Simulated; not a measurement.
# Te2Pb: how the settings move a single-point run

Question: which choices in the input matter for Te2Pb? The cell is built on a prototype (CdCl2 type) and needn't be the phase found in nature.

Program: an electronic-structure code. Level of theory: reference: DFT, PBE, plane waves, PAW. These are calculated values, not measurements.

6 further runs of the same task are left out: 2 for a known fault of the program, 4 that didn't finish.

## 1. The starting structure

The structure is trigonal, space group R-3m (No. 166). The conventional cell has a = 4.254 Å, b = 4.254 Å, c = 18.793 Å, α = 90.00°, β = 90.00°, γ = 120.00°. Around Pb (site symmetry -3m) lie 6 Te at 3.13 Å. Te (site symmetry 3m) has 3 Pb at 3.13 Å and 3 Te at 3.41 Å as nearest neighbours.

As a file:

```
CELL_PARAMETERS angstrom
2.12700 1.22802 6.26421
-2.12700 1.22802 6.26421
0.00000 -2.45604 6.26421
ATOMIC_POSITIONS crystal
Pb 0.00000 0.00000 0.00000
Te 0.22975 0.22975 0.22975
Te 0.77025 0.77025 0.77025
```

## 2. Baseline

Input file input.yaml:

```yaml
crystal:
  lattice:
    - [2.1269962718, 1.2280218701, 6.2642067492]
    - [-2.1269962718, 1.2280218701, 6.2642067492]
    - [0.0, -2.4560437402, 6.2642067492]
  atoms:
    - { symbol: Pb, position: [0.0, 0.0, 0.0] }
    - { symbol: Te, position: [0.2297518145, 0.2297518145, 0.2297518145] }
    - { symbol: Te, position: [0.7702481855, 0.7702481855, 0.7702481855] }
kpoints:
  mp_grid: { grid: [6, 6, 6] }
hamiltonian:
  xc: pbe
scf:
  occupations: { method: fermi_dirac, width: 0.02 }
  n_extra_bands: 4
output:
  forces: true
  stress: true
  eigenvalues: true
```

On the command line:

```
$ dft run input.yaml --threads 4 --pin off --max-ram 3686MiB --backend cpu --events-out ev --progress --plain --runs-dir out
```

What it wrote:

```text
Warning: RAYON_NUM_THREADS=4 ignored (pool sized by the plan → 4); use --threads N
basis.fft_grid_basis auto: the FFT boxes are laid along the combinations [[1, 0, -1], [0, 1, -1], [0, 0, 1]] of the cell's own vectors, 4.254, 4.254 and 6.728 Å long. The dense box has 30×30×45 points. Along the cell's own vectors, as sized, it would have 45×45×45, 2.25 times as many. Of the 12 symmetry operations that the crystal satisfies within crystal.symmetry.tolerance (time reversal apart; of a slab, those that keep its plane) the dense box along the cell's own vectors carries 12, and the one as laid loses 8 of those. basis.fft_grid_basis: typed keeps the cell's own vectors: state it where this run's energies or levels are differenced outside the engine with another run's, or held beside a run that keeps those vectors.
scf.n_extra_bands = 4 over 23 filled bands (N_el = 46.0): the run solves 27 bands
Engine: dft, x86_64-unknown-linux-gnu
Pseudopotentials: kind: paw
Pseudopotential: Pb, paw, valence charge 14, recommended cutoff 420 eV (normal), Pb.paw
Pseudopotential: Te, paw, valence charge 16, recommended cutoff 420 eV (normal), Te.paw
Functional definition: PBE
  parameter kappa = 0.804
  parameter beta = 0.06672455060314922
  exchange = pbe_x(kappa = kappa, mu = beta*pi^2/3)
  correlation = pbe_c(beta = beta)
Crystal: 3 atoms, lattice volume = 98.173 Å³
Basis set: ecut = 420 eV, 1911 PW (Γ), FFT grids on a1−a3, a2−a3, a3, exchange–correlation on 60×60×90 points (8 copies of the dense FFT grid, shifted against one another)
Bands: 27, of which v1, the nominal top of the filled ones, is band 23 counted from 1 (22 counted from 0)
Symmetry: 12 space group operations
Space group: R-3m (ITA 166), of the structure as read, at distance tolerance 4.6e-5 Å
k-points: 32 of 216
Non-local potential: Pb, projectors of the file, l = 0: 2, l = 1: 2, l = 2: 2, l = 3: 2
Non-local potential: Te, projectors of the file, l = 0: 2, l = 1: 2, l = 2: 2, l = 3: 2
PAW form: soft (Blöchl's): semilocal exchange-correlation on the pseudo side does not see the compensation charge
PAW one-centre angular grid: Pb, 590 points (default); XC on 64 Gauss nodes
PAW one-centre angular grid: Te, 590 points (default); XC on 64 Gauss nodes
Initial density: superposition of atomic densities (neutral atoms: chi_scale 0, normalization atom), corrected by the library's trained network
Initial wavefunctions: pseudopotential atomic-orbital guess
Functional: x = pbe(κ = 0.804, μ = 0.2195149727645171), c = pbe(β = 0.06672455060314922)
SCF iter   1: F=—  HF=-25866.325725 eV  |F-HF|=—  |Δ(HF+E_count)|=         —  Δρ=1.61e-3  dr2=2.55e-3  ethr=1.77e-3  ⟨swp⟩=7.2  Hψ=3989  notcnv=0
preconditioner: auto → LDOS  [metal: Δε(μ)=0.027 eV  Ē_g=12.284 eV  σ=0.020 eV  W_gap=0.30  n_scr=28 (ndim 8)  ℏωp=19.1 eV  f_vac=0.010  D(μ)=4.43/eV (n_scr^D=28)  β→1.0]
SCF iter   2: F=—  HF=-25866.323881 eV  |F-HF|=—  |Δ(HF+E_count)|=   1.84e-3  Δρ=9.12e-4  dr2=8.58e-4  ethr=5.55e-6  ⟨swp⟩=2.0  Hψ=1984  notcnv=0
SCF iter   3: F=—  HF=-25866.323602 eV  |F-HF|=—  |Δ(HF+E_count)|=   2.79e-4  Δρ=2.94e-4  dr2=8.87e-5  ethr=1.87e-6  ⟨swp⟩=2.0  Hψ=1702  notcnv=0
SCF iter   4: F=—  HF=-25866.323600 eV  |F-HF|=—  |Δ(HF+E_count)|=   1.66e-6  Δρ=1.04e-4  dr2=1.57e-5  ethr=1.93e-7  ⟨swp⟩=2.0  Hψ=1600  notcnv=0
SCF iter   5: F=—  HF=-25866.323597 eV  |F-HF|=—  |Δ(HF+E_count)|=   2.87e-6  Δρ=2.75e-5  dr2=1.21e-6  ethr=3.42e-8  ⟨swp⟩=2.1  Hψ=1595  notcnv=0
SCF iter   6: F=-25866.323597 eV  HF=-25866.323597 eV  |F-HF|=6.53e-9  |Δ(HF+E_count)|=   5.78e-8  Δρ=5.35e-6  dr2=2.64e-8  ethr=2.17e-10  ⟨swp⟩=5.0  Hψ=4358  notcnv=0
SCF 1 converged in 6 iterations: F = -25866.323597 eV  dr2 = 2.64e-8
SCF converged after 6 iterations
Free energy (F): -25866.323597 eV
Harris-Foulkes:  -25866.323597 eV  (|F-HF|=6.53e-9)
Internal energy: -25866.317589 eV  (E = F + TS)
E sigma→0 (E₀):  -25866.320593 eV
Entropy (-TS):   -0.006009 eV (-2.003 meV/atom)
Fermi energy:    9.043751 eV
--- Per-component energies (eV) ---
  E_band       = -565.704656
  E_kinetic    = 649.479847
  E_local      = -3558.423142  (includes V_loc(G=0)·N_el)
  E_nonlocal   = -270.435716
  E_hartree    = 2024.538132
  E_xc         = -468.546106
  E_vxc        = -339.709669  (∫ρ·V_xc dr)
  E_paw        = -19730.904436  (= ΣΔE_a)
  E_vpaw       = -1095.690505  (= ΣTr[D̂ρ^β])
  E_aug_tail   = -0.000267  (compensation charges beyond the density's cutoff)
  E_ewald      = -4512.025900
  E_smearing   = -0.006009  (= −TS)
  E_closure    = -0.000000  (closes the sum)
  Σ components = -25866.323597   (vs F -25866.323597, Δ=0.00e0)
--- Forces (eV/Å), atoms counted from 1 ---
  atom   1  Pb     0.00000000     0.00000000    -0.00000000
  atom   2  Te    -0.00000000     0.00000000    -0.18843634
  atom   3  Te     0.00000000    -0.00000000     0.18843634
  max |Σ_I F_I| component: 7.23e-19 eV/Å
--- Stress (GPa, compression-positive) ---
        1.550862       0.000000       0.000000
        0.000000       1.550862      -0.000000
        0.000000      -0.000000       1.900082
  P = ⅓ Tr σ = 1.6673 GPa (16.673 kbar)
--- Band table (eV; the first three rows and the last of 32) ---
  k-point 0: bands = ["-27.6706", "-27.6652", "-27.6587", "-27.6587", "-27.6459", "-27.6459", "-27.6061", "-27.6061", "-27.6045", "-27.6045", "-7.7097", "-7.7097", "-7.6776", "-7.6637", "-7.6637", "-3.5425", "-1.2320", "1.2279", "8.0500", "8.1219", "8.1219", "8.5143", "8.7346", "8.7346", "11.9738", "11.9738", "12.1964"]
  k-point 1: bands = ["-27.6703", "-27.6654", "-27.6590", "-27.6580", "-27.6464", "-27.6455", "-27.6065", "-27.6063", "-27.6043", "-27.6037", "-7.7219", "-7.7021", "-7.6731", "-7.6673", "-7.6617", "-3.2940", "-1.1714", "1.3642", "6.2684", "6.7138", "7.8201", "8.3940", "9.0710", "9.6764", "12.1861", "12.3021", "12.5144"]
  k-point 2: bands = ["-27.6693", "-27.6660", "-27.6596", "-27.6564", "-27.6476", "-27.6446", "-27.6071", "-27.6064", "-27.6042", "-27.6024", "-7.7502", "-7.6935", "-7.6813", "-7.6538", "-7.6511", "-2.6010", "-1.1453", "1.3589", "5.1519", "5.5443", "7.4093", "7.7802", "7.8667", "9.5368", "11.7384", "13.3385", "13.4256"]
  k-point 31: bands = ["-27.6708", "-27.6650", "-27.6584", "-27.6584", "-27.6462", "-27.6462", "-27.6061", "-27.6061", "-27.6046", "-27.6046", "-7.7094", "-7.7094", "-7.6759", "-7.6636", "-7.6636", "-2.8031", "-2.6626", "2.6795", "6.1322", "7.7927", "7.7927", "9.1244", "9.1244", "10.7686", "11.5282", "12.1768", "12.1768"]
```

Run time: 3.6 s. Hardware: 4 threads of an x86-64 CPU, shared host; peak memory 0.46 GiB.

## 3. Changed: occupations.method methfessel_paxton, occupations.width 0.05

Edit input.yaml of step 2 so:

```diff
@@ -14,3 +14,3 @@
 scf:
-  occupations: { method: fermi_dirac, width: 0.02 }
+  occupations: { method: methfessel_paxton, width: 0.05 }
   n_extra_bands: 4
```

On the command line:

```
$ dft run input.yaml --threads 4 --pin off --max-ram 3686MiB --backend cpu --events-out ev --progress --plain --runs-dir out
```

What it wrote:

```text
Warning: RAYON_NUM_THREADS=4 ignored (pool sized by the plan → 4); use --threads N
basis.fft_grid_basis auto: the FFT boxes are laid along the combinations [[1, 0, -1], [0, 1, -1], [0, 0, 1]] of the cell's own vectors, 4.254, 4.254 and 6.728 Å long. The dense box has 30×30×45 points. Along the cell's own vectors, as sized, it would have 45×45×45, 2.25 times as many. Of the 12 symmetry operations that the crystal satisfies within crystal.symmetry.tolerance (time reversal apart; of a slab, those that keep its plane) the dense box along the cell's own vectors carries 12, and the one as laid loses 8 of those. basis.fft_grid_basis: typed keeps the cell's own vectors: state it where this run's energies or levels are differenced outside the engine with another run's, or held beside a run that keeps those vectors.
scf.n_extra_bands = 4 over 23 filled bands (N_el = 46.0): the run solves 27 bands
[... 9 set-up lines as earlier in the session ...]
Crystal: 3 atoms, lattice volume = 98.173 Å³
Basis set: ecut = 420 eV, 1911 PW (Γ), FFT grids on a1−a3, a2−a3, a3, exchange–correlation on 60×60×90 points (8 copies of the dense FFT grid, shifted against one another)
Bands: 27, of which v1, the nominal top of the filled ones, is band 23 counted from 1 (22 counted from 0)
[... 2 set-up lines as earlier in the session ...]
k-points: 32 of 216
[... 8 set-up lines as earlier in the session ...]
SCF iter   1: F=—  HF=-25866.322634 eV  |F-HF|=—  |Δ(HF+E_count)|=         —  Δρ=1.68e-3  dr2=2.77e-3  ethr=1.77e-3  ⟨swp⟩=6.7  Hψ=3895  notcnv=0
preconditioner: auto → LDOS  [metal: Δε(μ)=0.027 eV  Ē_g=12.284 eV  σ=0.050 eV  W_gap=0.43  n_scr=28 (ndim 8)  ℏωp=19.1 eV  f_vac=0.010  D(μ)=5.39/eV (n_scr^D=54)  β→1.0]
SCF iter   2: F=—  HF=-25866.320786 eV  |F-HF|=—  |Δ(HF+E_count)|=   1.85e-3  S|Δr|=    0.00e0  Δρ=1.01e-3  dr2=1.07e-3  ethr=6.02e-6  ⟨swp⟩=2.0  Hψ=1893  notcnv=0
SCF iter   3: F=—  HF=-25866.320445 eV  |F-HF|=—  |Δ(HF+E_count)|=   3.41e-4  S|Δr|=    0.00e0  Δρ=3.03e-4  dr2=9.94e-5  ethr=2.32e-6  ⟨swp⟩=2.0  Hψ=1599  notcnv=0
SCF iter   4: F=—  HF=-25866.320449 eV  |F-HF|=—  |Δ(HF+E_count)|=   4.61e-6  S|Δr|=    0.00e0  Δρ=1.19e-4  dr2=2.56e-5  ethr=2.16e-7  ⟨swp⟩=2.0  Hψ=1598  notcnv=0
SCF iter   5: F=—  HF=-25866.320445 eV  |F-HF|=—  |Δ(HF+E_count)|=   4.81e-6  S|Δr|=    0.00e0  Δρ=3.47e-5  dr2=2.99e-6  ethr=5.57e-8  ⟨swp⟩=3.0  Hψ=1660  notcnv=0
SCF iter   6: F=—  HF=-25866.320444 eV  |F-HF|=—  |Δ(HF+E_count)|=   1.94e-7  S|Δr|=    0.00e0  Δρ=9.33e-6  dr2=1.20e-7  ethr=6.51e-9  ⟨swp⟩=2.2  Hψ=1135  notcnv=0
SCF iter   7: F=-25866.320445 eV  HF=-25866.320445 eV  |F-HF|=6.60e-9  |Δ(HF+E_count)|=   3.50e-8  S|Δr|=    0.00e0  Δρ=2.90e-6  dr2=1.15e-8  ethr=2.17e-10  ⟨swp⟩=6.9  Hψ=3742  notcnv=0
SCF 1 converged in 7 iterations: F = -25866.320445 eV  dr2 = 1.15e-8
SCF converged after 7 iterations
Stability not checked: this state was not tested for a lower state beside it, because cold or Methfessel-Paxton smearing, or corrected tetrahedra, fill the levels in a way that the test cannot read (fill_not_monotonic; see scf.lower_state_search)
Free energy (F): -25866.320445 eV
Harris-Foulkes:  -25866.320445 eV  (|F-HF|=6.60e-9)
Internal energy: -25866.319532 eV  (E = F + TS)
E sigma→0 (E₀):  -25866.320216 eV
Entropy (-TS):   -0.000913 eV (-0.304 meV/atom)
Fermi energy:    9.049267 eV
--- Per-component energies (eV) ---
  E_band       = -565.720845
  E_kinetic    = 649.474017
  E_local      = -3558.404343  (includes V_loc(G=0)·N_el)
  E_nonlocal   = -270.437796
  E_hartree    = 2024.521861
  E_xc         = -468.547059
  E_vxc        = -339.710688  (∫ρ·V_xc dr)
  E_paw        = -19730.900044  (= ΣΔE_a)
  E_vpaw       = -1095.684664  (= ΣTr[D̂ρ^β])
  E_aug_tail   = -0.000267  (compensation charges beyond the density's cutoff)
  E_ewald      = -4512.025900
  E_smearing   = -0.000913  (= −TS)
  E_closure    = 0.000000  (closes the sum)
  Σ components = -25866.320445   (vs F -25866.320445, Δ=0.00e0)
--- Forces (eV/Å), atoms counted from 1 ---
  atom   1  Pb     0.00000000     0.00000000    -0.00000000
  atom   2  Te    -0.00000000     0.00000000    -0.18610941
  atom   3  Te     0.00000000     0.00000000     0.18610941
  max |Σ_I F_I| component: 5.55e-17 eV/Å
--- Stress (GPa, compression-positive) ---
        1.552752       0.000000       0.000000
        0.000000       1.552752       0.000000
       -0.000000      -0.000000       1.874935
  P = ⅓ Tr σ = 1.6601 GPa (16.601 kbar)
--- Band table (eV; the first three rows and the last of 32) ---
  k-point 0: bands = ["-27.6724", "-27.6670", "-27.6600", "-27.6600", "-27.6472", "-27.6472", "-27.6061", "-27.6061", "-27.6044", "-27.6044", "-7.7092", "-7.7092", "-7.6769", "-7.6631", "-7.6631", "-3.5428", "-1.2321", "1.2274", "8.0493", "8.1219", "8.1219", "8.5132", "8.7349", "8.7349", "11.9739", "11.9739", "12.1960"]
  k-point 1: bands = ["-27.6720", "-27.6672", "-27.6603", "-27.6593", "-27.6477", "-27.6467", "-27.6064", "-27.6062", "-27.6043", "-27.6036", "-7.7214", "-7.7016", "-7.6724", "-7.6667", "-7.6611", "-3.2942", "-1.1716", "1.3638", "6.2681", "6.7135", "7.8201", "8.3943", "9.0700", "9.6764", "12.1859", "12.3021", "12.5145"]
  k-point 2: bands = ["-27.6711", "-27.6677", "-27.6609", "-27.6577", "-27.6489", "-27.6459", "-27.6071", "-27.6063", "-27.6041", "-27.6023", "-7.7497", "-7.6929", "-7.6806", "-7.6532", "-7.6505", "-2.6013", "-1.1456", "1.3589", "5.1520", "5.5436", "7.4093", "7.7804", "7.8657", "9.5368", "11.7388", "13.3385", "13.4249"]
  k-point 31: bands = ["-27.6726", "-27.6667", "-27.6597", "-27.6597", "-27.6475", "-27.6475", "-27.6060", "-27.6060", "-27.6045", "-27.6045", "-7.7089", "-7.7089", "-7.6752", "-7.6630", "-7.6630", "-2.8036", "-2.6625", "2.6792", "6.1311", "7.7928", "7.7928", "9.1247", "9.1247", "10.7672", "11.5286", "12.1769", "12.1769"]
```

Run time: 3.2 s. Hardware: 4 threads of an x86-64 CPU, shared host; peak memory 0.46 GiB.

Changing the smearing hardly moves the energy: +0.1 meV/atom. Cost: 7 SCF cycles against 6.

## 4. Changing settings: occupations.method gaussian, occupations.width 0.5

Edit input.yaml of step 2 so:

```diff
@@ -14,3 +14,3 @@
 scf:
-  occupations: { method: fermi_dirac, width: 0.02 }
+  occupations: { method: gaussian, width: 0.5 }
   n_extra_bands: 4
```

On the command line:

```
$ dft run input.yaml --threads 4 --pin off --max-ram 3686MiB --backend cpu --events-out ev --progress --plain --runs-dir out
```

What it wrote:

```text
Warning: RAYON_NUM_THREADS=4 ignored (pool sized by the plan → 4); use --threads N
basis.fft_grid_basis auto: the FFT boxes are laid along the combinations [[1, 0, -1], [0, 1, -1], [0, 0, 1]] of the cell's own vectors, 4.254, 4.254 and 6.728 Å long. The dense box has 30×30×45 points. Along the cell's own vectors, as sized, it would have 45×45×45, 2.25 times as many. Of the 12 symmetry operations that the crystal satisfies within crystal.symmetry.tolerance (time reversal apart; of a slab, those that keep its plane) the dense box along the cell's own vectors carries 12, and the one as laid loses 8 of those. basis.fft_grid_basis: typed keeps the cell's own vectors: state it where this run's energies or levels are differenced outside the engine with another run's, or held beside a run that keeps those vectors.
scf.n_extra_bands = 4 over 23 filled bands (N_el = 46.0): the run solves 27 bands
[... 9 set-up lines as earlier in the session ...]
Crystal: 3 atoms, lattice volume = 98.173 Å³
Basis set: ecut = 420 eV, 1911 PW (Γ), FFT grids on a1−a3, a2−a3, a3, exchange–correlation on 60×60×90 points (8 copies of the dense FFT grid, shifted against one another)
Bands: 27, of which v1, the nominal top of the filled ones, is band 23 counted from 1 (22 counted from 0)
[... 2 set-up lines as earlier in the session ...]
k-points: 32 of 216
[... 8 set-up lines as earlier in the session ...]
SCF iter   1: F=—  HF=-25866.506890 eV  |F-HF|=—  |Δ(HF+E_count)|=         —  Δρ=1.52e-3  dr2=2.86e-3  ethr=1.77e-3  ⟨swp⟩=5.7  Hψ=3523  notcnv=0
preconditioner: auto → LDOS  [metal: Δε(μ)=0.033 eV  Ē_g=12.287 eV  σ=0.500 eV  W_gap=0.04  n_scr=28 (ndim 8)  ℏωp=19.1 eV  f_vac=0.010  D(μ)=2.51/eV (n_scr^D=16)  β→1.0]
SCF iter   2: F=—  HF=-25866.504834 eV  |F-HF|=—  |Δ(HF+E_count)|=   2.06e-3  Δρ=6.94e-4  dr2=3.83e-4  ethr=6.21e-6  ⟨swp⟩=2.0  Hψ=1878  notcnv=0
SCF iter   3: F=—  HF=-25866.504697 eV  |F-HF|=—  |Δ(HF+E_count)|=   1.37e-4  Δρ=2.87e-4  dr2=8.28e-5  ethr=8.32e-7  ⟨swp⟩=2.0  Hψ=1626  notcnv=0
SCF iter   4: F=—  HF=-25866.504670 eV  |F-HF|=—  |Δ(HF+E_count)|=   2.64e-5  Δρ=8.22e-5  dr2=5.98e-6  ethr=1.80e-7  ⟨swp⟩=2.0  Hψ=1617  notcnv=0
SCF iter   5: F=—  HF=-25866.504668 eV  |F-HF|=—  |Δ(HF+E_count)|=   1.74e-6  Δρ=2.30e-5  dr2=4.79e-7  ethr=1.30e-8  ⟨swp⟩=2.0  Hψ=1621  notcnv=0
SCF iter   6: F=-25866.504668 eV  HF=-25866.504668 eV  |F-HF|=4.19e-9  |Δ(HF+E_count)|=   9.83e-8  Δρ=3.51e-6  dr2=1.21e-8  ethr=2.17e-10  ⟨swp⟩=7.5  Hψ=4077  notcnv=0
SCF 1 converged in 6 iterations: F = -25866.504668 eV  dr2 = 1.21e-8
SCF converged after 6 iterations
Free energy (F): -25866.504668 eV
Harris-Foulkes:  -25866.504668 eV  (|F-HF|=4.19e-9)
Internal energy: -25866.191217 eV  (E = F + TS)
E sigma→0 (E₀):  -25866.347943 eV
Entropy (-TS):   -0.313452 eV (-104.484 meV/atom)
Fermi energy:    9.022795 eV
--- Per-component energies (eV) ---
  E_band       = -565.290860
  E_kinetic    = 649.675989
  E_local      = -3558.765076  (includes V_loc(G=0)·N_el)
  E_nonlocal   = -270.418963
  E_hartree    = 2024.776450
  E_xc         = -468.615000
  E_vxc        = -339.789968  (∫ρ·V_xc dr)
  E_paw        = -19730.818451  (= ΣΔE_a)
  E_vpaw       = -1095.542377  (= ΣTr[D̂ρ^β])
  E_aug_tail   = -0.000267  (compensation charges beyond the density's cutoff)
  E_ewald      = -4512.025900
  E_smearing   = -0.313452  (= −TS)
  E_closure    = -0.000000  (closes the sum)
  Σ components = -25866.504668   (vs F -25866.504668, Δ=0.00e0)
--- Forces (eV/Å), atoms counted from 1 ---
  atom   1  Pb     0.00000000     0.00000000     0.00000000
  atom   2  Te    -0.00000000    -0.00000000    -0.19846013
  atom   3  Te     0.00000000     0.00000000     0.19846013
  max |Σ_I F_I| component: 2.78e-17 eV/Å
--- Stress (GPa, compression-positive) ---
        2.028048       0.000000       0.000000
        0.000000       2.028048       0.000000
       -0.000000      -0.000000       2.039789
  P = ⅓ Tr σ = 2.0320 GPa (20.320 kbar)
--- Band table (eV; the first three rows and the last of 32) ---
  k-point 0: bands = ["-27.6506", "-27.6452", "-27.6419", "-27.6419", "-27.6294", "-27.6294", "-27.5979", "-27.5979", "-27.5959", "-27.5959", "-7.7133", "-7.7133", "-7.6827", "-7.6682", "-7.6682", "-3.5386", "-1.2275", "1.2307", "8.0559", "8.1248", "8.1248", "8.5225", "8.7350", "8.7350", "11.9728", "11.9728", "12.1990"]
  k-point 1: bands = ["-27.6503", "-27.6454", "-27.6422", "-27.6411", "-27.6298", "-27.6289", "-27.5982", "-27.5981", "-27.5959", "-27.5952", "-7.7257", "-7.7060", "-7.6780", "-7.6718", "-7.6660", "-3.2899", "-1.1666", "1.3662", "6.2715", "6.7172", "7.8226", "8.3942", "9.0793", "9.6785", "12.1879", "12.3025", "12.5142"]
  k-point 2: bands = ["-27.6495", "-27.6460", "-27.6428", "-27.6394", "-27.6308", "-27.6279", "-27.5989", "-27.5981", "-27.5959", "-27.5940", "-7.7543", "-7.6980", "-7.6855", "-7.6588", "-7.6548", "-2.5962", "-1.1395", "1.3581", "5.1526", "5.5503", "7.4115", "7.7803", "7.8742", "9.5389", "11.7360", "13.3392", "13.4315"]
  k-point 31: bands = ["-27.6509", "-27.6450", "-27.6416", "-27.6416", "-27.6297", "-27.6297", "-27.5979", "-27.5979", "-27.5960", "-27.5960", "-7.7131", "-7.7131", "-7.6810", "-7.6681", "-7.6681", "-2.7968", "-2.6611", "2.6820", "6.1411", "7.7948", "7.7948", "9.1255", "9.1255", "10.7790", "11.5248", "12.1760", "12.1760"]
```

It took 2.9 s on 4 threads of an x86-64 CPU, shared host; peak memory 0.46 GiB.

Changing the smearing moves the energy by -9.1 meV/atom (σ→0 values), and the pressure goes from 1.7 to 2.0 GPa.

(Part 1 of 2 ends here.)
